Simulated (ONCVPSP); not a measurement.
**Pseudopotential generation for hafnium: ONCV, PBEsol**

Task: generate the file, and judge it by its errors in other configurations, its logarithmic derivatives, its ghosts and its cutoff.

Method: ONCVPSP 4.0.1, PBEsol, scalar-relativistic.

## Step 1: The design

The settings as typed:

```
element                 : hafnium (Hf, Z = 72)
type                    : optimised norm-conserving Vanderbilt (ONCV)
frozen core             : [Kr] 4d10 4f14 5s2
valence charge          : 10
reference configuration : 5p6 5d2 6s2
partial waves           : 6s: rc 2.60 bohr, ncon 4, nbas 9, qcut 2.2 1/bohr, 1 projector; 5p: rc 1.30 bohr, ncon 4, nbas 8, qcut 7.2 1/bohr, 2 projectors, debl 1.4 Ha; 5d: rc 3.00 bohr, ncon 4, nbas 8, qcut 4.7 1/bohr, 2 projectors, debl 2.4 Ha; f scattering state at 0.12 Ha: rc 3.20 bohr, ncon 4, nbas 7, qcut 3.6 1/bohr, 1 projector
local potential         : polynomial inside 1.10 bohr (lpopt 2, dvloc0 1 Ha)
core correction         : Teter function, fcfact 5.75, rcfact 1.65
```

An earlier all-electron run gives the scale for the radii.

All-electron outer shells of the reference configuration (PBEsol, scalar-relativistic, ld1.x):

```
shell  level (eV)  outermost node (bohr)  outermost maximum (bohr)
   5p      -35.59                   0.60                      1.16
   4f      -16.86                      –                      0.45
   6s       -5.13                   1.37                      2.89
   5d       -2.71                   0.67                      1.69
   6p       -1.37                   1.66                      4.05
```

## Step 2: Generation

Hf.dat reads:

```
# ATOM AND REFERENCE CONFIGURATION
# atsym  z   nc   nv     iexc    psfile
  Hf 72.00   11    3  -116133      upf
#
#   n    l    f
    1    0    2.00
    2    0    2.00
    2    1    6.00
    3    0    2.00
    3    1    6.00
    3    2   10.00
    4    0    2.00
    4    1    6.00
    4    2   10.00
    4    3   14.00
    5    0    2.00
    5    1    6.00
    5    2    2.00
    6    0    2.00
#
# PSEUDOPOTENTIAL AND OPTIMIZATION
# lmax
    3
#
#   l,   rc,      ep,       ncon, nbas, qcut
    0    2.60    0.00    4    9    2.20
    1    1.30    0.00    4    8    7.20
    2    3.00    0.00    4    8    4.70
    3    3.20    0.12    4    7    3.60
#
# LOCAL POTENTIAL
# lloc, lpopt,  rc(5),   dvloc0
    4    2    1.10    1.00
#
# VANDERBILT-KLEINMAN-BYLANDER PROJECTORs
# l, nproj, debl
    0    1    3.60
    1    2    1.40
    2    2    2.40
    3    1    2.40
#
# MODEL CORE CHARGE
# icmod, fcfact, rcfact
    3    5.75    1.65
#
# LOG DERIVATIVE ANALYSIS
# epsh1, epsh2, depsh
   -3.00    5.00    0.02
#
# OUTPUT GRID
# rlmax, drl
    6.00    0.01
#
# TEST CONFIGURATIONS
# ncnf
    4
# nvcnf
#   n    l    f
    3
    5    1    6.00
    5    2    2.00
    6    0    1.00
#
    3
    5    1    6.00
    5    2    2.00
    6    0    0.00
#
    3
    5    1    6.00
    5    2    1.00
    6    0    0.00
#
    3
    5    1    6.00
    5    2    2.50
    6    0    1.50
#
```

Launch:

```console
$ oncvpsp.x < Hf.dat > Hf.out
```

What the program wrote to Hf.out (without the consistency checks and plot data):

```text
ONCVPSP  (Optimized Norm-Conservinng Vanderbilt PSeudopotential)
scalar-relativistic version 4.0.1

#   n    l    f        energy (Ha)
    1    0    2.00    -2.3983972E+03
    2    0    2.00    -4.1018111E+02
    2    1    6.00    -3.6018756E+02
    3    0    2.00    -9.3452265E+01
    3    1    6.00    -7.8519957E+01
    3    2   10.00    -6.0845255E+01
    4    0    2.00    -1.8815769E+01
    4    1    6.00    -1.3916936E+01
    4    2   10.00    -7.5891446E+00
    4    3   14.00    -6.1959107E-01
    5    0    2.00    -2.4637216E+00
    5    1    6.00    -1.3078983E+00
    5    2    2.00    -9.9752009E-02
    6    0    2.00    -1.8856159E-01

Reference configufation results
  iterations    33
  all-electron total energy (Ha)   -1.50736617D+04

Begin loop to  construct optimized pseudo wave functions
and semi-local pseudopoentials for all angular momenta

Calculating optimized projector #   1

 for l=   0

    Fraction of norm inside rc  0.259328
    Optimizing pswf for qcut=   2.20 a_B^-1,  ecut=   2.41 Ha
    Residual kinetic energy error=  1.68D-03 Ha

    Energy error per electron        Cutoff
         Ha          eV             Ha
         0.01000     0.27211        1.54
         0.00100     0.02721        2.86
         0.00010     0.00272       12.01
         0.00001     0.00027       31.10

   Wellstate for l =  1  n =  6
     eigenvalue =   0.0921
     asymptotic potential =   0.5921
     half-point radius =  5.4103

Calculating optimized projector #   1

 for l=   1

    Fraction of norm inside rc  0.514557
    Optimizing pswf for qcut=   7.19 a_B^-1,  ecut=  25.86 Ha
    Residual kinetic energy error=  1.08D-03 Ha

    Energy error per electron        Cutoff
         Ha          eV             Ha
         0.01000     0.27211       18.98
         0.00100     0.02721       26.68
         0.00010     0.00272      102.84
         0.00001     0.00027      124.18

Calculating optimized projector #   2

 for l=   1

    Fraction of norm inside rc  0.052093
    Optimizing pswf for qcut=   7.19 a_B^-1,  ecut=  25.86 Ha
    Residual kinetic energy error=  2.02D-04 Ha

    Energy error per electron        Cutoff
         Ha          eV             Ha
         0.01000     0.27211        7.75
         0.00100     0.02721       21.43
         0.00010     0.00272       29.67
         0.00001     0.00027      110.68

   Wellstate for l =  2  n =  8
     eigenvalue =   2.3002
     asymptotic potential =   2.8002
     half-point radius =  5.2469

Calculating optimized projector #   1

 for l=   2

    Fraction of norm inside rc  0.730161
    Optimizing pswf for qcut=   4.70 a_B^-1,  ecut=  11.03 Ha
    Residual kinetic energy error=  6.08D-06 Ha

    Energy error per electron        Cutoff
         Ha          eV             Ha
         0.01000     0.27211        6.39
         0.00100     0.02721        8.19
         0.00010     0.00272        9.48
         0.00001     0.00027       11.49

Calculating optimized projector #   2

 for l=   2

    Fraction of norm inside rc  0.219199
    Optimizing pswf for qcut=   4.70 a_B^-1,  ecut=  11.03 Ha
    Residual kinetic energy error=  3.76D-04 Ha

    Energy error per electron        Cutoff
         Ha          eV             Ha
         0.01000     0.27211        8.48
         0.00100     0.02721       10.52
         0.00010     0.00272       16.61
         0.00001     0.00027       32.86

   Wellstate for l =  3  n =  5
     eigenvalue =   0.1200
     asymptotic potential =   0.6200
     half-point radius = 18.3176

Calculating optimized projector #   1

 for l=   3

    Fraction of norm inside rc  0.005230
    Optimizing pswf for qcut=   3.60 a_B^-1,  ecut=   6.48 Ha
    Residual kinetic energy error=  1.18D-06 Ha

    Energy error per electron        Cutoff
         Ha          eV             Ha
         0.01000     0.27211        0.35
         0.00100     0.02721        0.95
         0.00010     0.00272        2.58
         0.00001     0.00027        4.74

Construct Vanderbilt / Kleinmman-Bylander projectors

B matrix Hermiticity error, ll=   1
   1   2    1.4749E-04

  Orthonormal projector coefficients  7.6395E+00  1.7857E+00

B matrix Hermiticity error, ll=   2
   1   2    1.1161E-04

  Orthonormal projector coefficients  3.5639E+00 -5.6214E-01

Model core correction analysis
  based on d2Exc/dn_idn_j

d2excae - all-electron derivatives

   -2.393889D-02   -1.222926D-02   -2.889751D-03
   -1.222917D-02   -1.787569D-02   -1.601022D-02
   -2.889508D-03   -1.600630D-02   -2.516038D-02

d2excps - pseudofunction derivatives with no core correction

   -3.955788D-02   -1.549802D-02   -3.666184D-03
   -1.549813D-02   -2.082851D-02   -1.725425D-02
   -3.666020D-03   -1.725037D-02   -2.548445D-02

rms 2nd derivative error    5.562266E-03

rmatch, rhocmatch    1.1786    4.7508

Teter function model core charge with specified parameters

d2excps - pseudofunction derivatives with core correction

   -1.912789D-02   -9.002089D-03   -2.760187D-03
   -9.001946D-03   -1.604862D-02   -1.604846D-02
   -2.760024D-03   -1.604520D-02   -2.501876D-02

rms 2nd derivative error    2.294198E-03

Pseudoatom total energy  -31.650177

Diagnostic tests using Vanderbilt-Kleinman-Bylander pseudopotentials
  1 or more projectors used as specified by nproj input data

   l    rcore       rmatch      e in        delta e   norm test  slope test

   0   2.6115848   2.6908782  -0.1885616  -0.0000002   1.0000007   0.9999925

   1   1.3047832   1.3443993  -1.3078983  -0.0000146   1.0001413   1.0001838
   1   1.3047832   1.3443993   0.0921017   0.0000086   1.0003613   1.0003613

   2   3.0147803   3.1063156  -0.0997520  -0.0000003   1.0000230   1.0000245
   2   3.0147803   3.1063156   2.3002480   0.0000009   1.0000604   1.0000604

   3   3.2006300   3.2978081   0.1200000   0.0000020   1.0000008   1.0000008

 Testing for bound ghosts
   n   l    E NL Schr. Eq   E Basis Diag.   E Cutoff

       0                       -4.090116     38.13  WARNING - GHOST(-)
   1   0       -0.188562       -0.185179     38.13

   2   1       -1.307913       -1.306273    177.24

   3   2       -0.099752       -0.099249     37.91

 Testing for highly-localized positive-energy ghosts
       l    <radius>/rc     E Basis Diag.   E Cutoff

Test configuration 0

   n   l     f        eae           eps        diff
   1   0  2.0000-2398.39720691
   2   0  2.0000 -410.18110614
   2   1  6.0000 -360.18756294
   3   0  2.0000  -93.45226497
   3   1  6.0000  -78.51995669
   3   2 10.0000  -60.84525458
   4   0  2.0000  -18.81576898
   4   1  6.0000  -13.91693594
   4   2 10.0000   -7.58914458
   4   3 14.0000   -0.61959107
   5   0  2.0000   -2.46372161
   5   1  6.0000   -1.30789827   -1.30791288   -1.46D-05
   5   2  2.0000   -0.09975201   -0.09975231   -2.99D-07
   6   0  2.0000   -0.18856159   -0.18856180   -2.07D-07

    Total energies and differences
      AE_ref= -1.50736617D+04  AE_tst= -1.50736617D+04  dif=  0.00D+00
      PS_ref= -3.16501774D+01  PS_tst= -3.16501774D+01  dif= -3.55D-14
      PSP excitation error=  3.55D-14

Test configuration 1

   n   l     f        eae           eps        diff
   1   0  2.0000-2398.65458999
   2   0  2.0000 -410.43690536
   2   1  6.0000 -360.44342818
   3   0  2.0000  -93.70801255
   3   1  6.0000  -78.77570859
   3   2 10.0000  -61.10092835
   4   0  2.0000  -19.07156123
   4   1  6.0000  -14.17270691
   4   2 10.0000   -7.84482118
   4   3 14.0000   -0.87514208
   5   0  2.0000   -2.71923942
   5   1  6.0000   -1.56379413   -1.56160643    2.19D-03
   5   2  2.0000   -0.33990324   -0.33966485    2.38D-04
   6   0  1.0000   -0.40451831   -0.40496684   -4.49D-04

    Total energies and differences
      AE_ref= -1.50736617D+04  AE_tst= -1.50733674D+04  dif=  2.94D-01
      PS_ref= -3.16501774D+01  PS_tst= -3.13556095D+01  dif=  2.95D-01
      PSP excitation error= -2.43D-04

Test configuration 2

   n   l     f        eae           eps        diff
   1   0  2.0000-2398.95594045
   2   0  2.0000 -410.73604171
   2   1  6.0000 -360.74267245
   3   0  2.0000  -94.00663328
   3   1  6.0000  -79.07433985
   3   2 10.0000  -61.39951363
   4   0  2.0000  -19.37032876
   4   1  6.0000  -14.47149218
   4   2 10.0000   -8.14353910
   4   3 14.0000   -1.17359152
   5   0  2.0000   -3.01755894
   5   1  6.0000   -1.86120774   -1.85856860    2.64D-03
   5   2  2.0000   -0.61348959   -0.61536603   -1.88D-03

    Total energies and differences
      AE_ref= -1.50736617D+04  AE_tst= -1.50728469D+04  dif=  8.15D-01
      PS_ref= -3.16501774D+01  PS_tst= -3.08331593D+01  dif=  8.17D-01
      PSP excitation error= -2.20D-03

Test configuration 3

psatom: WARNING lschvkbb convergence error n,l,iter=   3   2   4
ea(ii),et,emin,emax -1.089165E-01 -1.198082E-01 -1.198082E-01 -1.198082E-01
run_config: WARNING for fully non-local PS atom, stg. 1
 WARNING no output for configuration 4

Test configuration 4

   n   l     f        eae           eps        diff
   1   0  2.0000-2398.37118396
   2   0  2.0000 -410.15361626
   2   1  6.0000 -360.16011855
   3   0  2.0000  -93.42521751
   3   1  6.0000  -78.49290791
   3   2 10.0000  -60.81806397
   4   0  2.0000  -18.78855832
   4   1  6.0000  -13.88963135
   4   2 10.0000   -7.56165093
   4   3 14.0000   -0.59201760
   5   0  2.0000   -2.43582401
   5   1  6.0000   -1.28214162   -1.28038600    1.76D-03
   5   2  2.5000   -0.08516817   -0.08504647    1.22D-04
   6   0  1.5000   -0.18087730   -0.18112977   -2.52D-04

    Total energies and differences
      AE_ref= -1.50736617D+04  AE_tst= -1.50736156D+04  dif=  4.61D-02
      PS_ref= -3.16501774D+01  PS_tst= -3.16038931D+01  dif=  4.63D-02
      PSP excitation error= -1.66D-04
```

Run time: 4.1 s. Hardware: 1 thread of Intel Xeon 6975P-C, shared host.

All-electron and pseudo partial waves u(r) = r·R(r), from the program's wave files:

| r (bohr) | 5p AE | 5p PS | 5d AE | 5d PS |
| --- | --- | --- | --- | --- |
| 0.160 | 0.3339 | 0.0247 | 0.1377 | 0.0027 |
| 0.320 | -0.3931 | 0.1037 | -0.2134 | 0.0203 |
| 0.480 | -0.3812 | 0.2556 | -0.2381 | 0.0638 |
| 0.640 | 0.1538 | 0.4721 | -0.0388 | 0.1369 |
| 0.800 | 0.6304 | 0.7044 | 0.1892 | 0.2352 |
| 0.960 | 0.9012 | 0.8984 | 0.3747 | 0.3477 |
| 1.120 | 0.9948 | 0.9924 | 0.5055 | 0.4599 |
| 1.280 | 0.9733 | 0.9732 | 0.5886 | 0.5575 |
| 1.440 | 0.8891 | 0.8889 | 0.6350 | 0.6303 |
| 1.600 | 0.7778 | 0.7777 | 0.6548 | 0.6734 |
| 1.760 | 0.6611 | 0.6610 | 0.6562 | 0.6879 |
| 1.920 | 0.5507 | 0.5506 | 0.6454 | 0.6788 |
| 2.080 | 0.4522 | 0.4521 | 0.6267 | 0.6539 |
| 2.240 | 0.3674 | 0.3674 | 0.6034 | 0.6210 |
| 2.400 | 0.2963 | 0.2962 | 0.5773 | 0.5862 |
| 2.560 | 0.2375 | 0.2375 | 0.5500 | 0.5531 |
| 2.720 | 0.1895 | 0.1894 | 0.5222 | 0.5228 |
| 2.880 | 0.1506 | 0.1506 | 0.4944 | 0.4944 |
| 3.040 | 0.1193 | 0.1193 | 0.4671 | 0.4671 |
| 3.200 | 0.0943 | 0.0943 | 0.4404 | 0.4404 |
| 3.360 | 0.0744 | 0.0743 | 0.4145 | 0.4145 |
| 3.520 | 0.0585 | 0.0585 | 0.3896 | 0.3896 |
| 3.680 | 0.0460 | 0.0460 | 0.3656 | 0.3656 |
| 3.840 | 0.0361 | 0.0361 | 0.3426 | 0.3426 |
| 4.000 | 0.0282 | 0.0282 | 0.3207 | 0.3207 |
| 4.160 | 0.0221 | 0.0221 | 0.2998 | 0.2998 |

Densities times 4π (e/bohr³); a dash where the program caps the true core:

| r (bohr) | pseudo valence | true core | model core |
| --- | --- | --- | --- |
| 0.160 | 0.1457 | – | 26.74 |
| 0.480 | 1.744 | – | 22.51 |
| 0.800 | 4.84 | – | 15.85 |
| 1.120 | 5.081 | 6.26 | 9.223 |
| 1.440 | 2.727 | 1.475 | 4.33 |
| 1.760 | 1.233 | 0.3703 | 1.573 |
| 2.080 | 0.5847 | 0.09684 | 0.409 |
| 2.400 | 0.3209 | 0.02688 | 0.06344 |
| 2.720 | 0.2018 | 0.008021 | 0.002945 |
| 3.040 | 0.1361 | 0.002574 | 0.0002638 |
| 3.360 | 0.09352 | 0.0008805 | 0.0004818 |
| 3.680 | 0.06413 | 0.0003176 | 6.435e-05 |
| 4.000 | 0.04358 | 0.0001192 | 7.598e-06 |

## Step 3: Transferability, from the output's test configurations

1 test gave no usable energy difference (5p6 5d1 6s0).

The tests as a table, with energies relative to 5p6 5d2 6s2.

| valence configuration | charge | ΔE all-electron (eV) | error AE − PS (meV) |
| --- | --- | --- | --- |
| 5p6 5d2 6s1 | +1 | 8.009 | -6.6 |
| 5p6 5d2 6s0 | +2 | 22.172 | -60 |
| 5p6 5d2.5 6s1.5 | 0 | 1.255 | -4.5 |

## Step 4: Does it scatter like the atom?

Taken from the files of the generation run. The phase is arctan(r·R′/R) of the radial function R, unwrapped, with energies in Ha. A pole is an energy at which the radial function vanishes at the test radius. The pseudo phase is shifted by a multiple of π to meet the all-electron one at the reference energy. Levels narrower than the energy grid can be missing from the poles. The last column is the largest difference on the grid between −0.5 and +0.5 Ha.

| channel | radius (bohr) | reference (Ha) | poles AE | poles PS | window around the reference with phases within 0.05 rad (Ha) | largest difference near zero (rad) |
| --- | --- | --- | --- | --- | --- | --- |
| s | 2.64 | -0.19 | -2.44, 1.29 | 0.83, 2.52 | -2.3 to 0.6 | 0.025 |
| p | 1.32 | -1.31 | 2.56 | 2.56 | the whole range | 0.000 |
| d | 3.05 | -0.10 | 0.12, 2.39 | 0.13, 2.39 | below 0.8 | 0.004 |
| f | 3.24 | 0.12 | -0.61, 1.34, 3.58 | 1.27, 3.43 | -0.6 to 1.5 | 0.004 |

Phases (rad) along the scan:

| E (Ha) | s AE | s PS | f AE | f PS |
| --- | --- | --- | --- | --- |
| -2.98 | 1.351 | -1.776 | 1.433 | -1.708 |
| -2.54 | 1.173 | -1.801 | 1.422 | -1.720 |
| -2.10 | -1.807 | -1.838 | 1.407 | -1.735 |
| -1.66 | -1.876 | -1.896 | 1.386 | -1.755 |
| -1.22 | -1.982 | -2.002 | 1.356 | -1.784 |
| -0.78 | -2.237 | -2.258 | 1.305 | -1.831 |
| -0.34 | -3.178 | -3.184 | -1.921 | -1.924 |
| 0.10 | -4.239 | -4.250 | -2.202 | -2.202 |
| 0.54 | -4.533 | -4.576 | -3.746 | -3.766 |
| 0.98 | -4.656 | -4.806 | -4.540 | -4.559 |
| 1.42 | -4.734 | -7.240 | -4.743 | -4.779 |
| 1.86 | -4.806 | -7.730 | -4.977 | -5.199 |
| 2.30 | -4.898 | -7.823 | -7.001 | -7.466 |
| 2.74 | -5.092 | -7.881 | -7.678 | -7.735 |
| 3.18 | -5.970 | -7.938 | -7.794 | -7.820 |
| 3.62 | -7.346 | -8.017 | -7.859 | -7.878 |
| 4.06 | -7.621 | -8.188 | -7.922 | -7.942 |
| 4.50 | -7.719 | -9.093 | -8.034 | -8.071 |
| 4.94 | -7.772 | -10.556 | -8.807 | -9.174 |

## Step 5: Plane-wave cutoff and ghosts

From the same output: the cutoffs (Ha) at which the residual kinetic energy of the hardest occupied pseudo-wave falls to 1 and 0.1 mHa per electron are 27 Ha and 103 Ha.

The program's own ghost test: GHOST(-) flagged for s at -111.3 eV; no localised positive-energy state flagged.

Cutoff (Ha) at which the first wave of each channel reaches a given error (Ha per electron):

| error | s | p | d | f |
| --- | --- | --- | --- | --- |
| 1.0e-02 | 1.5 | 19.0 | 6.4 | 0.4 |
| 3.2e-03 | 2.2 | 22.6 | 7.3 | 0.6 |
| 1.0e-03 | 2.9 | 26.7 | 8.2 | 1.0 |
| 3.2e-04 | 5.6 | 57.4 | 8.8 | 1.6 |
| 1.0e-04 | 12.0 | 102.8 | 9.5 | 2.6 |
| 3.2e-05 | 26.1 | 115.6 | 10.2 | 3.7 |
| 1.0e-05 | 31.1 | 124.2 | 11.5 | 4.7 |

## Step 6: Outcome

```
                                                quantity                                       value
  cutoffs for 1 and 0.1 mHa per electron, occupied waves                            27 Ha and 103 Ha
                                            bound ghosts                             s at -111.30 eV
                                          GHOST(+) flags                          none at low energy
                            largest test error (AE − PS)  -60 meV, for 5p6 5d2 6s0 (1 test unsolved)
largest phase difference near zero energy, channels read                                   0.025 rad
 rms error of d²Exc/dn², without and with the model core                           5.56 and 2.29 mHa
```

**Reading.** A bound ghost (s) makes it unfit for use: electrons can fall into a state that the atom doesn't have. By total energies transferability is fair where solved: the largest error is 60 meV on 22.2 eV, for 5p6 5d2 6s0. Of the tests 1 gave no usable energy difference, which is a warning in itself. The potential is of middling hardness: the looser tolerance needs 27 Ha. The tighter tolerance needs 103 Ha, and converged work needs a cutoff nearer that. The 5p wave sets it; 5d needs 8 Ha. Near zero energy the phases of the channels with partial waves agree within 0.025 rad. Note that the frozen 4f shell (-17 eV) lies no deeper than the valence 5p shell (-36 eV).
